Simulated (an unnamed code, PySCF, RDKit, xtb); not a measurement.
**Isomers of CuPF4, a sample narrowed down**

A sample of isomers of CuPF4 is drawn. Aim: find which of them has the lowest free energy at 298.15 K, then its properties. The sample is small against all isomers, and the most stable one of this formula need not be in it. One structure proposed beforehand is put among the starts (marked given), to see whether the search confirms or beats it.

Plan: many cheap relaxations first (GFN2-xTB), then density-functional screening, relaxation at PBE0-D4/def2-SVP, vibrations and a final energy. The numbers are computed, not measured.

1 further run of the same task is left out (set aside as unsound or not needed).

## 1. Possible bonding patterns

Isomers were drawn by moving bonds and hydrogen atoms under normal valences; this is a sample, not all of them. O–O, O–halogen and N–halogen bonds and N–N–N chains are not drawn. That gives 1 candidate.

```tsv
label	SMILES	spin
c094	[F][Cu-][P+](F)(F)F	singlet
```

Candidates are built by distance geometry, with a force field where one applies, in up to four conformers (letters a to d). 6 more come from a given structure, shaken or with two atoms exchanged.

## 2. Cheap relaxation of all starts

All 10 starts are relaxed the same way. One of them, c585 (given structure shaken), in full:

The input, start.xyz:

```xyz
6
c585
Cu     0.583532    -1.158057     0.548120
F      0.959151    -2.617651     1.084045
F     -1.273511     0.148301    -0.953339
F      1.283107     1.286292    -1.303903
F     -0.590459     1.929260     0.027039
P      0.315387     0.221792    -0.241720
```

On the command line:

```
$ xtb start.xyz --gfn 2 --opt
```

What it wrote, cut to the lines that bear on the results:

```text
* xtb version 6.7.1
[...]
          :  # basis functions                  36          :
[...]
          :  # electrons                        44          :
[...]
          :  Hamiltonian                  GFN2-xTB          :
[...]
          :  net charge                          0          :
          :  unpaired electrons                  0          :
[...]
   *** convergence criteria satisfied after 14 iterations ***
[...]
   *** GEOMETRY OPTIMIZATION CONVERGED AFTER 19 ITERATIONS ***
[...]
   *** convergence criteria satisfied after 3 iterations ***
[...]
         ::                     SUMMARY                     ::
         :::::::::::::::::::::::::::::::::::::::::::::::::::::
         :: total energy             -25.521140639501 Eh    ::
         :: gradient norm              0.000379776533 Eh/a0 ::
         :: HOMO-LUMO gap              3.436603255112 eV    ::
         ::.................................................::
         :: SCC energy               -25.556013676491 Eh    ::
         :: -> isotropic ES            0.093230813276 Eh    ::
         :: -> anisotropic ES          0.005968207808 Eh    ::
         :: -> anisotropic XC         -0.014935599158 Eh    ::
         :: -> dispersion             -0.003540501048 Eh    ::
         :: repulsion energy           0.034873036990 Eh    ::
         :: add. restraining           0.000000000000 Eh    ::
         :: total charge               0.000000000000 e     ::
         :::::::::::::::::::::::::::::::::::::::::::::::::::::
[...]
        22        2.0000           -0.3858390             -10.4992 (HOMO)
        23                         -0.2595462              -7.0626 (LUMO)
[...]
     #   Z          covCN         q      C6AA      α(0)
     1  29          1.631     0.233   145.610    27.477
     2   9          0.699    -0.458    14.290     4.463
     3   9          0.740    -0.163    10.861     3.892
     4   9          0.740    -0.162    10.858     3.892
     5   9          0.740    -0.162    10.860     3.892
     6  15          3.153     0.712   132.314    20.663
[...]
     #   Z sym  total        # sym  WBO       # sym  WBO       # sym  WBO
 ---------------------------------------------------------------------------
     1  29      1.650 --     2      0.858     6      0.739
     2   9      0.881 --     1      0.858
     3   9      1.326 --     6      1.230
     4   9      1.327 --     6      1.230
     5   9      1.327 --     6      1.230
     6  15      4.449 --     4      1.230     5      1.230     3      1.230
                             1      0.739
 ---------------------------------------------------------------------------
[...]
molecular dipole:
                 x           y           z       tot (Debye)
 q only:       -0.453       1.361      -0.780
   full:       -0.451       1.358      -0.778       4.139
molecular quadrupole (traceless):
[...]
          | TOTAL ENERGY              -25.521140639501 Eh   |
          | GRADIENT NORM               0.000379776533 Eh/α |
          | HOMO-LUMO GAP               3.436603255112 eV   |
           -------------------------------------------------
[...]
```

## 3. The minima found

9 of the 10 relaxations converged; 8 ended on a minimum already found. 1 distinct structure remains:

```tsv
label	start	SMILES after	spin	energy (kcal/mol)
c802	altered	[F][Cu][P]([F])([F])[F] ‡	singlet	0.0
```

‡ marks the bonded skeleton alone, with all bonds drawn single: no Lewis structure was assigned that passes a check against the bond lengths.

## 4. Screening with a density functional

A choice of the minima (the low ones first, few conformers of a pattern, up to a cap) and the lowest that fell apart get a single point at r2SCAN-D4/def2-SVP on the tight-binding geometry, and one at HF/STO-3G for comparison. The lowest singlets are also tried as triplets at the same geometry (label ending in t). The first, c802:

The input, input.yaml:

```yaml
basis:
  gaussian:
    orbitals: def2-SVP
crystal:
  periodic: [false, false, false]
  atoms:
    - {symbol: Cu, position_ang: [0.127136, -1.285649, 0.539402]}
    - {symbol: F, position_ang: [0.532451, -2.799491, 1.234786]}
    - {symbol: F, position_ang: [-1.319960, 0.727992, -1.609959]}
    - {symbol: F, position_ang: [0.714812, 1.610431, -0.894659]}
    - {symbol: F, position_ang: [-1.157673, 1.733886, 0.486433]}
    - {symbol: P, position_ang: [-0.387249, 0.620708, -0.335122]}
hamiltonian:
  xc: {name: r2SCAN}
  dispersion: d4
scf:
  lower_state_search: "off"
output: {orbitals: {seedname: orbitals}}
```

On the command line:

```
$ dft run input.yaml --threads 2 --pin off --max-ram 5220MiB --events-out events.jsonl --progress --plain --runs-dir runs
```

What it wrote, cut to the lines that bear on the results:

```text
Warning: RAYON_NUM_THREADS=2 ignored (pool sized by the plan → 2); use --threads N
Functional definition: r2SCAN
  name "r2SCAN"
[...]
1183 factors; their error is unknown
[...]
mean field -64776.90007696 eV, -2380.5071704684 hartree, gradient 6.0e-6 eV, S^2 0.000000; 0 other end points of the search recorded, 0 dependent functions left out
reference -64776.90010215 eV, -2380.5071713941 hartree; 40, 40 occupied and 65, 65 virtual orbitals, 1183 factors
Total energy: -64776.93228233 eV, -2380.5083539941 hartree
Checks for a lower state left out: stability, starts, cluster_reference, orbital_swaps, neighbouring_geometries, increment
```

Run time: 1.9 s. Hardware: 2 threads of Arm Neoverse V2, shared host.

Relative energies in kcal/mol, each column from its lowest structure that stays in one piece:

```tsv
label	SMILES	spin	GFN2-xTB	HF/STO-3G	r2SCAN-D4/def2-SVP
c802	[F][Cu][P]([F])([F])[F] ‡	singlet	0.0	0.0	0.0
c802t	[F][Cu][P]([F])([F])[F] ‡	triplet	–	–	98.1
```

‡ marks the bonded skeleton alone, with all bonds drawn single: no Lewis structure was assigned that passes a check against the bond lengths.

## 5. Third filter: density-functional geometries

2 candidates are relaxed at PBE0-D4/def2-SVP (chosen among the lowest in one piece, with other spins of them). The first, c802:

Changes to input.yaml since step 4:

```diff
@@ -1,4 +1 @@
-basis:
-  gaussian:
-    orbitals: def2-SVP
 crystal:
@@ -12,7 +9,11 @@
     - {symbol: P, position_ang: [-0.387249, 0.620708, -0.335122]}
+basis:
+  gaussian:
+    orbitals: def2-SVP
 hamiltonian:
-  xc: {name: r2SCAN}
+  xc: {name: PBE0}
   dispersion: d4
 scf:
-  lower_state_search: "off"
-output: {orbitals: {seedname: orbitals}}
+  lower_state_search: off
+relax:
+  f_tol: 0.003
```

On the command line:

```
$ dft run input.yaml --threads 2 --pin off --max-ram 5220MiB --events-out events.jsonl --progress --plain --runs-dir runs
```

What it wrote, cut to the lines that bear on the results:

```text
Warning: RAYON_NUM_THREADS=2 ignored (pool sized by the plan → 2); use --threads N
[...]
Functional definition: PBE0
  name "PBE0"
[...]
1110 factors; integrals over basis functions are off by at most 2.6e-4 eV
[...]
mean field -64761.68542930 eV, -2379.9480424798 hartree, gradient 3.7e-6 eV, S^2 0.000000; 0 other end points of the search recorded, 0 dependent functions left out
[...]
reference -64761.68547787 eV, -2379.9480442647 hartree; 40, 40 occupied and 65, 65 virtual orbitals, 1110 factors
relax step   1: F+E_penalty+E_count = -64761.80391018 eV  Δ(F+E_penalty+E_count) = +0.000e0 eV  max|allowed force component| = 1.226e0 eV/Å  Δτ_max = 0.0000 Å  (17 SCF iters, accepted)
[...]
relax step   4: F+E_penalty+E_count = -64761.93537206 eV  Δ(F+E_penalty+E_count) = -2.007e-4 eV  max|allowed force component| = 4.525e-2 eV/Å  Δτ_max = 0.0057 Å  (16 SCF iters, accepted)
[...]
relax step   5: F+E_penalty+E_count = -64761.93557694 eV  Δ(F+E_penalty+E_count) = -2.049e-4 eV  max|allowed force component| = 2.221e-3 eV/Å  Δτ_max = 0.0020 Å  (16 SCF iters, accepted)
Total energy: -64761.93562622 eV, -2379.9572370470 hartree
Atom 0 at     0.105848    -1.210538     0.505417 Å, force    -0.000448     0.000962    -0.000474 eV/Å
Atom 1 at     0.520827    -2.748598     1.211012 Å, force     0.000335    -0.000855     0.000418 eV/Å
Atom 2 at    -1.327486     0.662225    -1.614117 Å, force    -0.000823     0.000579    -0.000685 eV/Å
Atom 3 at     0.765784     1.565657    -0.877372 Å, force     0.000617     0.000713    -0.000509 eV/Å
Atom 4 at    -1.160843     1.696132     0.540972 Å, force    -0.000847     0.000821     0.000116 eV/Å
Atom 5 at    -0.394613     0.642999    -0.345031 Å, force     0.001165    -0.002221     0.001136 eV/Å
Dipole moment:    -0.212439     0.787321    -0.361182 e Å
Checks for a lower state left out: stability, starts, cluster_reference, orbital_swaps, neighbouring_geometries, increment
```

Run time: 9.9 s. Hardware: 2 threads of Arm Neoverse V2, shared host.

Energy change by step (eV): 0.0000, -0.1039, -0.1313, -0.1315, -0.1317.

After the run. Bond lengths: Cu1–F2 1.742 Å, Cu1–P6 2.100 Å, F3–P6 1.575 Å, F4–P6 1.575 Å, F5–P6 1.575 Å. Angles: F2–Cu1–P6 180.0°, Cu1–P6–F3 118.6°, Cu1–P6–F4 118.6°, Cu1–P6–F5 118.6°, F3–P6–F4 99.0°, F3–P6–F5 99.0°, F4–P6–F5 99.0°.

## 6. Ranking at PBE0-D4/def2-SVP

```tsv
label	spin	r2SCAN-D4/def2-SVP (kcal/mol)	PBE0-D4/def2-SVP, relaxed (kcal/mol)	time	note
c802	singlet	0.0	0.0	9.9 s	
c802t	triplet	98.1	62.4	5.5 min	rearranged to [F][P]1([F])([F])[F][Cu]1 ‡
```

‡ marks the bonded skeleton alone, with all bonds drawn single: no Lewis structure was assigned that passes a check against the bond lengths.

c802: Bond lengths: Cu1–F2 1.742 Å, Cu1–P6 2.100 Å, F3–P6 1.575 Å, F4–P6 1.575 Å, F5–P6 1.575 Å. Angles: F2–Cu1–P6 180.0°, Cu1–P6–F3 118.6°, Cu1–P6–F4 118.6°, Cu1–P6–F5 118.6°, F3–P6–F4 99.0°, F3–P6–F5 99.0°, F4–P6–F5 99.0°.

c802t: Bond lengths: Cu1–F2 1.968 Å, Cu1–P6 2.388 Å, F3–P6 1.577 Å, F4–P6 1.577 Å, F5–P6 1.608 Å. Angles: F2–Cu1–P6 49.5°, Cu1–P6–F3 118.4°, Cu1–P6–F4 118.3°, Cu1–P6–F5 121.9°, F3–P6–F4 103.5°, F3–P6–F5 95.0°, F4–P6–F5 95.0°.

## 7. Are they minima? Harmonic frequencies

The lowest few in one piece go on as finalists. Harmonic vibrations at PBE0-D4/def2-SVP test each finalist and give the zero-point energy and the thermal terms. The first, c802:

The input, input.yaml:

```yaml
basis:
  gaussian:
    orbitals: def2-SVP
crystal:
  periodic: [false, false, false]
  atoms:
    - symbol: Cu
      position_ang: [0.105848, -1.210538, 0.505417]
    - symbol: F
      position_ang: [0.520827, -2.748598, 1.211012]
    - symbol: F
      position_ang: [-1.327486, 0.662225, -1.614117]
    - symbol: F
      position_ang: [0.765784, 1.565657, -0.877372]
    - symbol: F
      position_ang: [-1.160843, 1.696132, 0.540972]
    - symbol: P
      position_ang: [-0.394613, 0.642999, -0.345031]
phonons: {}
hamiltonian:
  xc: {name: PBE0}
  dispersion: d4
scf:
  lower_state_search: "off"
```

On the command line:

```
$ dft run input.yaml --threads 2 --pin off --max-ram 5220MiB --events-out events.jsonl --progress --plain --runs-dir runs
```

What it wrote, cut to the lines that bear on the results:

```text
Warning: RAYON_NUM_THREADS=2 ignored (pool sized by the plan → 2); use --threads N
[... 2 set-up lines as earlier in the session ...]
[...]
1110 factors; integrals over basis functions are off by at most 2.6e-4 eV
[...]
mean field -64761.81566122 eV, -2379.9528284144 hartree, gradient 3.6e-6 eV, S^2 0.000000; 0 other end points of the search recorded, 0 dependent functions left out
[...]
reference -64761.81571050 eV, -2379.9528302254 hartree; 40, 40 occupied and 65, 65 virtual orbitals, 1110 factors
[...]
1110 factors; integrals over basis functions are off by at most 2.6e-4 eV
mean field -64761.81565005 eV, -2379.9528280039 hartree, gradient 2.5e-6 eV, S^2 0.000000; 0 other end points of the search recorded, 0 dependent functions left out
[...]
reference -64761.81569932 eV, -2379.9528298149 hartree; 40, 40 occupied and 65, 65 virtual orbitals, 1110 factors
[...]
reference -64761.81556400 eV, -2379.9528248418 hartree; 40, 40 occupied and 65, 65 virtual orbitals, 1110 factors
Total energy: -64761.93562607 eV, -2379.9572370415 hartree
Atom 0 at     0.105848    -1.210538     0.505417 Å, force    -0.000450     0.000967    -0.000477 eV/Å
Atom 1 at     0.520827    -2.748598     1.211012 Å, force     0.000338    -0.000864     0.000422 eV/Å
Atom 2 at    -1.327486     0.662225    -1.614117 Å, force    -0.000818     0.000576    -0.000681 eV/Å
Atom 3 at     0.765784     1.565657    -0.877372 Å, force     0.000628     0.000718    -0.000513 eV/Å
Atom 4 at    -1.160843     1.696132     0.540972 Å, force    -0.000829     0.000797     0.000099 eV/Å
Atom 5 at    -0.394613     0.642999    -0.345031 Å, force     0.001131    -0.002195     0.001150 eV/Å
Dipole moment:    -0.212437     0.787320    -0.361182 e Å
Vibrations: 78.72 78.76 193.84 193.86 249.37 353.22 353.28 501.83 670.77 936.81 943.10 943.14 cm⁻¹, zero-point energy 0.340752 eV
Checks for a lower state left out: stability, starts, cluster_reference, orbital_swaps, neighbouring_geometries, increment
```

Wall time 62 s (2 threads of Arm Neoverse V2, shared host).

## 8. Zero-point energy and free-energy terms

At 298.15 K and 1 atm, ideal gas, rigid rotor and harmonic oscillator:

```tsv
label	SMILES	spin	point group	lowest mode (cm⁻¹)	zero-point (kcal/mol)	G − E (kcal/mol)
c802	[F][Cu][P]([F])([F])[F] ‡	singlet	C3v	79	7.9	-12.5
c802t	[F][P]1([F])([F])[F][Cu]1 ‡	triplet	Cs	66	7.7	-13.8
```

‡ marks the bonded skeleton alone, with all bonds drawn single: no Lewis structure was assigned that passes a check against the bond lengths.

## 9. Energies at the top level

Each finalist gets a single point at CCSD(T)/def2-SVP + MP2/def2-TZVPP - MP2/def2-SVP.

c802, CCSD(T)/def2-SVP:

The input, input.yaml:

```yaml
crystal:
  periodic: [false, false, false]
  atoms:
    - {symbol: Cu, position_ang: [0.105848, -1.210538, 0.505417]}
    - {symbol: F, position_ang: [0.520827, -2.748598, 1.211012]}
    - {symbol: F, position_ang: [-1.327486, 0.662225, -1.614117]}
    - {symbol: F, position_ang: [0.765784, 1.565657, -0.877372]}
    - {symbol: F, position_ang: [-1.160843, 1.696132, 0.540972]}
    - {symbol: P, position_ang: [-0.394613, 0.642999, -0.345031]}
basis:
  gaussian:
    orbitals: def2-SVP
correlation:
  method: ccsd_t
  frozen_orbitals: {F: 1, Cu: 5, P: 5}
```

On the command line:

```
$ dft run input.yaml --threads 2 --pin off --max-ram 5220MiB --events-out events.jsonl --progress --plain --runs-dir runs
```

What it wrote, cut to the lines that bear on the results:

```text
Warning: RAYON_NUM_THREADS=2 ignored (pool sized by the plan → 2); use --threads N
Functional definition: HF
  name "HF"
[...]
1019 factors; integrals over basis functions are off by at most 6.8e-4 eV
[...]
mean field -64677.38076900 eV, -2376.8499033574 hartree, gradient 8.5e-7 eV, S^2 0.000000; 0 other end points of the search recorded, 0 dependent functions left out
14 core orbitals not correlated: weight in the atoms' cores, before any rotation towards them, 1.000 or more for the frozen orbitals, at most 0.000 for the correlated occupied ones
reference -64677.38076900 eV, -2376.8499033574 hartree; 26, 26 occupied and 65, 65 virtual orbitals, 1019 factors
second order -34.88289284 eV of doubles, -0.00000000 eV of singles
cycle   1  -31.92440117 eV  change     3.0e0 eV  update   2.7e-1
[...]
cycle  13  -33.67837753 eV  change   -2.8e-5 eV  update   2.6e-5
perturbative correction -0.97312251 eV, -0.0357615926 hartree
Total energy: -64712.03226903 eV, -2378.1233224961 hartree
```

Run time: 19 s. Hardware: 2 threads of Arm Neoverse V2, shared host.

## 10. c802 at MP2/def2-TZVPP

Changes to input.yaml since step 9:

```diff
@@ -11,5 +11,6 @@
   gaussian:
-    orbitals: def2-SVP
+    orbitals: def2-TZVPP
+total_charge: 0
 correlation:
-  method: ccsd_t
+  method: mp2
   frozen_orbitals: {F: 1, Cu: 5, P: 5}
```

On the command line:

```
$ dft run input.yaml --threads 2 --pin off --max-ram 5220MiB --events-out events.jsonl --progress --plain --runs-dir runs
```

What it wrote:

```text
Warning: RAYON_NUM_THREADS=2 ignored (pool sized by the plan → 2); use --threads N
[... 2 set-up lines as earlier in the session ...]
  exchange = exact_x
  correlation = 0
1534 factors; integrals over basis functions are off by at most 8.1e-4 eV
mean field evaluation 1: about -64692.2125 eV, gradient 8.2e1 eV
mean field evaluation 2: about -64692.4909 eV, gradient 8.3e1 eV
mean field evaluation 4: about -64701.3644 eV, gradient 2.0e1 eV
mean field evaluation 8: about -64701.8745 eV, gradient 1.1e0 eV
mean field evaluation 16: about -64701.8795 eV, gradient 1.7e-6 eV
mean field -64701.87947651 eV, -2377.7502142527 hartree, gradient 1.7e-6 eV, S^2 0.000000; 0 other end points of the search recorded, 0 dependent functions left out
14 core orbitals not correlated: weight in the atoms' cores, before any rotation towards them, 1.000 or more for the frozen orbitals, at most 0.000 for the correlated occupied ones
reference -64701.87947651 eV, -2377.7502142527 hartree; 26, 26 occupied and 190, 190 virtual orbitals, 1534 factors
second order -55.93742378 eV of doubles, -0.00000000 eV of singles
Total energy: -64757.81690029 eV, -2379.8058766610 hartree
```

Run time: 5.7 s. Hardware: 2 threads of Arm Neoverse V2, shared host.

## 11. c802t at CCSD(T)/def2-SVP

The input, input.yaml:

```yaml
crystal:
  periodic: [false, false, false]
  atoms:
    - {symbol: Cu, position_ang: [-0.544387, -1.501935, 1.393007]}
    - {symbol: F, position_ang: [0.408207, -1.299617, -0.317299]}
    - {symbol: F, position_ang: [-0.960769, 0.249902, -1.526707]}
    - {symbol: F, position_ang: [1.059491, 1.005575, -0.309283]}
    - {symbol: F, position_ang: [-1.086107, 1.777779, 0.252212]}
    - {symbol: P, position_ang: [-0.366918, 0.376173, -0.071049]}
basis:
  gaussian:
    orbitals: def2-SVP
total_charge: 0
magnetization:
  spin_polarized: true
  initial_magnetization: 2
correlation:
  method: ccsd_t
  frozen_orbitals: {F: 1, Cu: 5, P: 5}
scf:
  omitted_lower_state_checks: [cluster_reference]
```

On the command line:

```
$ dft run input.yaml --threads 2 --pin off --max-ram 5220MiB --events-out events.jsonl --progress --plain --runs-dir runs
```

What it wrote, cut to the lines that bear on the results:

```text
Warning: RAYON_NUM_THREADS=2 ignored (pool sized by the plan → 2); use --threads N
[... 2 set-up lines as earlier in the session ...]
[...]
1020 factors; integrals over basis functions are off by at most 6.1e-4 eV
[...]
mean field -64676.69959628 eV, -2376.8248707216 hartree, gradient 2.3e-6 eV, S^2 2.004683; 7 other end points of the search recorded, 0 dependent functions left out
14 core orbitals not correlated: weight in the atoms' cores, before any rotation towards them, 1.000 or more for the frozen orbitals, at most 0.000 for the correlated occupied ones
reference -64676.69959628 eV, -2376.8248707216 hartree; 27, 25 occupied and 64, 66 virtual orbitals, 1020 factors
second order -31.37605707 eV of doubles, -0.00000000 eV of singles
cycle   1  -30.51605065 eV  change    8.6e-1 eV  update   1.5e-1
[...]
cycle  23  -31.60642930 eV  change    3.2e-5 eV  update   4.2e-5
perturbative correction -0.76938677 eV, -0.0282744423 hartree
Total energy: -64709.07541235 eV, -2378.0146600171 hartree
Checks for a lower state left out: cluster_reference
```

Wall time 1.8 min (2 threads of Arm Neoverse V2, shared host); peak memory 1.3 GiB.

## 12. Free energies and the winner

Energies in kcal/mol from c802; G adds the thermal terms to the CCSD(T)/def2-SVP + MP2/def2-TZVPP - MP2/def2-SVP energy.

```tsv
label	SMILES	spin	PBE0-D4/def2-SVP	HF/def2-SVP	MP2/def2-SVP	CCSD(T)/def2-SVP + MP2/def2-TZVPP - MP2/def2-SVP	G	share at equilibrium	T1
c802	[F][Cu][P]([F])([F])[F] ‡	singlet	0.0	0.0	0.0	0.0	0.0	100.0 %	0.025
c802t	[F][P]1([F])([F])[F][Cu]1 ‡	triplet	62.4	15.7	96.6	101.1	99.8	< 0.1 %	0.029
```

‡ marks the bonded skeleton alone, with all bonds drawn single: no Lewis structure was assigned that passes a check against the bond lengths.

Lowest found: c802, `[F][Cu][P]([F])([F])[F]` ‡, a singlet of point group C3v. Bond lengths: Cu1–F2 1.742 Å, Cu1–P6 2.100 Å, F3–P6 1.575 Å, F4–P6 1.575 Å, F5–P6 1.575 Å. Angles: F2–Cu1–P6 180.0°, Cu1–P6–F3 118.6°, Cu1–P6–F4 118.6°, Cu1–P6–F5 118.6°, F3–P6–F4 99.0°, F3–P6–F5 99.0°, F4–P6–F5 99.0°.

```xyz
6

Cu    0.1058   -1.2105    0.5054
F     0.5208   -2.7486    1.2110
F    -1.3275    0.6622   -1.6141
F     0.7658    1.5657   -0.8774
F    -1.1608    1.6961    0.5410
P    -0.3946    0.6430   -0.3450
```

‡ marks the bonded skeleton alone, with all bonds drawn single: no Lewis structure was assigned that passes a check against the bond lengths.

(Continued in part 2 of 2.)
